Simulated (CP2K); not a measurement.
# CH4FOSi (SMILES [CH2][SiH](O)F): AM1

What is the vertical ionisation energy of CH4FOSi at AM1? 

Program for the calculation: CP2K 2026.2.

## 1. The molecule

The species is CH4FOSi (8 atoms), meant as a doublet with charge 0. SMILES: `[CH2][SiH](O)F`. The shape is that of a PBE0-D4/def2-TZVP optimisation. This is one conformer, not always the lowest.

Bond lengths: C1–Si2 1.832 Å, Si2–O3 1.633 Å, Si2–F4 1.599 Å, C1–H5 1.086 Å, C1–H6 1.086 Å, Si2–H7 1.476 Å, O3–H8 0.958 Å. Angles: C1–Si2–O3 112.6°, C1–Si2–F4 106.6°, O3–Si2–F4 110.7°, C1–Si2–H7 114.2°, O3–Si2–H7 105.1°, F4–Si2–H7 107.6°, Si2–C1–H5 122.7°, Si2–C1–H6 122.3°, Si2–O3–H8 118.2°, H5–C1–H6 114.9°.

## 2. A single-point energy at AM1

gas.inp reads:

```
&GLOBAL
   PROJECT_NAME gas
   RUN_TYPE ENERGY
   PRINT_LEVEL MEDIUM
&END GLOBAL

&FORCE_EVAL
   METHOD QUICKSTEP
   &DFT
      CHARGE 0
      MULTIPLICITY 2
      SPIN_POLARIZED T
      &QS
         METHOD AM1
         EPS_DEFAULT 1.0E-10
         &SE
            &COULOMB
               CUTOFF [angstrom] 50
               RC_RANGE [angstrom] 0
            &END COULOMB
            &EXCHANGE
               CUTOFF [angstrom] 50
               RC_RANGE [angstrom] 0
            &END EXCHANGE
         &END SE
      &END QS
      &POISSON
         PERIODIC NONE
         POISSON_SOLVER ANALYTIC
      &END POISSON
      &SCF
         SCF_GUESS ATOMIC
         EPS_SCF 1.0E-06
         MAX_SCF 100
         &DIAGONALIZATION
            ALGORITHM STANDARD
         &END DIAGONALIZATION
         &MIXING
            METHOD DIRECT_P_MIXING
            ALPHA 0.4
         &END MIXING
      &END SCF
      &PRINT
         &MOMENTS
            PERIODIC F
            REFERENCE COM
            MAX_MOMENT 1
         &END MOMENTS
         &MO ON
            ENERGIES T
            OCCUPATION_NUMBERS T
            NDIGITS 6
            &EACH
               QS_SCF 0
            &END EACH
            ADD_LAST NUMERIC
         &END MO
         &HIRSHFELD OFF
         &END HIRSHFELD
      &END PRINT
   &END DFT
   ! structure
   &SUBSYS
      ! vacuum box
      &CELL
         ABC [angstrom] 11.3 10.9 10.8
         PERIODIC NONE
      &END CELL
      &COORD
         C      4.619000     5.918300     5.592400
         Si     6.125200     5.142600     4.896500
         O      7.112100     4.542900     6.051400
         F      6.871400     6.273000     4.047400
         H      4.260600     6.892400     5.274600
         H      3.989200     5.414500     6.319500
         H      5.859200     4.007600     3.990500
         H      7.310800     5.094600     6.809500
      &END COORD
   &END SUBSYS
&END FORCE_EVAL
```

Run with:

```sh
$ OMP_NUM_THREADS=1 cp2k.psmp gas.inp > gas.out
```

The program printed:

```text
CP2K| version string:                                       CP2K version 2026.2
[...]
 GLOBAL| Method name                                                        CP2K
[...]
 GLOBAL| Run type                                                         ENERGY
[...]
                             - Atoms:                                          8
[...]
                             - Spherical basis functions:                     20
[...]
 Number of electrons:                                                         13
[...]
     1 P_Mix/Diag. 0.40E+00    0.0     0.38086743       -34.4242052934 -3.44E+01
[...]
    18 DIIS/Diag.  0.19E-06    0.0     0.00000039       -39.4774755286 -1.90E-12
  *** SCF run converged in    18 steps ***
  Core-core repulsion energy [eV]:                           1471.92013301038446
  Core Hamiltonian energy [eV]:                             -1796.65945525998677
  Two-electron integral energy [eV]:                        -1498.99483609414779
  Electronic energy [eV]:                                   -2546.15687330706032
  Total energy [eV]:                                        -1074.23674029667609
  Atomic reference energy [eV]:                              1068.34336893668410
  Heat of formation [kcal/mol]:                              -135.90438290592115
[...]
 SE_DIPOLE| Moment [Debye]          1.12488743      -0.43313236      -1.24663361
 SE_DIPOLE| Derivative [a.u.]       0.00000000       0.00000000       0.00000000
 ENERGY| Total FORCE_EVAL ( QS ) energy [hartree]            -39.477475528604920
[...]
```

Run time: 0.22 s. Hardware: 1 thread of Arm Neoverse V2, shared host.

## 3. The singlet cation, same level

run.inp reads:

```
&GLOBAL
  PROJECT run
  RUN_TYPE ENERGY
  PRINT_LEVEL MEDIUM
&END GLOBAL
&FORCE_EVAL
  METHOD QUICKSTEP
  &DFT
    CHARGE 1
    &QS
      METHOD AM1
      EPS_DEFAULT 1.0E-10
      &SE
        &COULOMB
          CUTOFF [angstrom] 50
          RC_RANGE [angstrom] 0
        &END COULOMB
        &EXCHANGE
          CUTOFF [angstrom] 50
          RC_RANGE [angstrom] 0
        &END EXCHANGE
      &END SE
    &END QS
    &POISSON
      PERIODIC NONE
      POISSON_SOLVER ANALYTIC
    &END POISSON
    &SCF
      SCF_GUESS ATOMIC
      EPS_SCF 1.0E-06
      MAX_SCF 100
      &DIAGONALIZATION
        ALGORITHM STANDARD
      &END DIAGONALIZATION
      &MIXING
        METHOD DIRECT_P_MIXING
        ALPHA 0.4
      &END MIXING
    &END SCF
    &PRINT
      &MOMENTS
        PERIODIC F
        REFERENCE COM
        MAX_MOMENT 1
      &END MOMENTS
      &MO ON
        ENERGIES T
        OCCUPATION_NUMBERS T
        NDIGITS 6
        &EACH
          QS_SCF 0
        &END EACH
        ADD_LAST NUMERIC
      &END MO
      &HIRSHFELD OFF
      &END HIRSHFELD
    &END PRINT
  &END DFT
  &SUBSYS
    &CELL
      ABC 11.3 10.9 10.8
      PERIODIC NONE
    &END CELL
    &COORD
      C      4.619000     5.918300     5.592400
      Si     6.125200     5.142600     4.896500
      O      7.112100     4.542900     6.051400
      F      6.871400     6.273000     4.047400
      H      4.260600     6.892400     5.274600
      H      3.989200     5.414500     6.319500
      H      5.859200     4.007600     3.990500
      H      7.310800     5.094600     6.809500
    &END COORD
  &END SUBSYS
&END FORCE_EVAL
```

Run with:

```sh
$ OMP_NUM_THREADS=1 cp2k.psmp run.inp > run.out
```

The program printed:

```text
CP2K| version string:                                       CP2K version 2026.2
[...]
 GLOBAL| Method name                                                        CP2K
[...]
 GLOBAL| Run type                                                         ENERGY
[...]
                             - Atoms:                                          8
[...]
                             - Spherical basis functions:                     20
[...]
 Number of electrons:                                                         24
[...]
     1 P_Mix/Diag. 0.40E+00    0.0     0.71996218       -33.8764476615 -3.39E+01
[...]
    19 DIIS/Diag.  0.25E-06    0.0     0.00000063       -39.1150713583 -5.20E-12
  *** SCF run converged in    19 steps ***
  Core-core repulsion energy [eV]:                           1471.92013301038446
  Core Hamiltonian energy [eV]:                             -1760.40179055673866
  Two-electron integral energy [eV]:                        -1551.78712751958551
  Electronic energy [eV]:                                   -2536.29535431653130
  Total energy [eV]:                                        -1064.37522130614684
  Atomic reference energy [eV]:                              1068.34336893668410
  Heat of formation [kcal/mol]:                                91.50766548817614
[...]
 SE_DIPOLE| Moment [Debye]          7.09158652      -1.61425854      -3.01281611
 SE_DIPOLE| Derivative [a.u.]       0.00000000       0.00000000       0.00000000
 ENERGY| Total FORCE_EVAL ( QS ) energy [hartree]            -39.115071358257907
[...]
```

Run time: 0.22 s. Hardware: 1 thread of Arm Neoverse V2, shared host.

## 4. Summary of results

At AM1:

```
                                           quantity            value
                      doublet CH4FOSi: total energy     -39.47748 Eh
                     doublet CH4FOSi: dipole moment           1.73 D
doublet CH4FOSi: HOMO energy (highest over α and β)        -10.39 eV
                 doublet CH4FOSi: heat of formation  -135.9 kcal/mol
                       singlet cation: total energy     -39.11507 Eh
                        singlet cation: HOMO energy        -17.20 eV
                  singlet cation: heat of formation    91.5 kcal/mol
 vertical ionisation energy (to the singlet cation)         9.862 eV
```

**Reading.** Removing an electron at fixed nuclei costs 9.86 eV (227 kcal/mol). Only the singlet of the ionised species was computed; a triplet could lie lower.
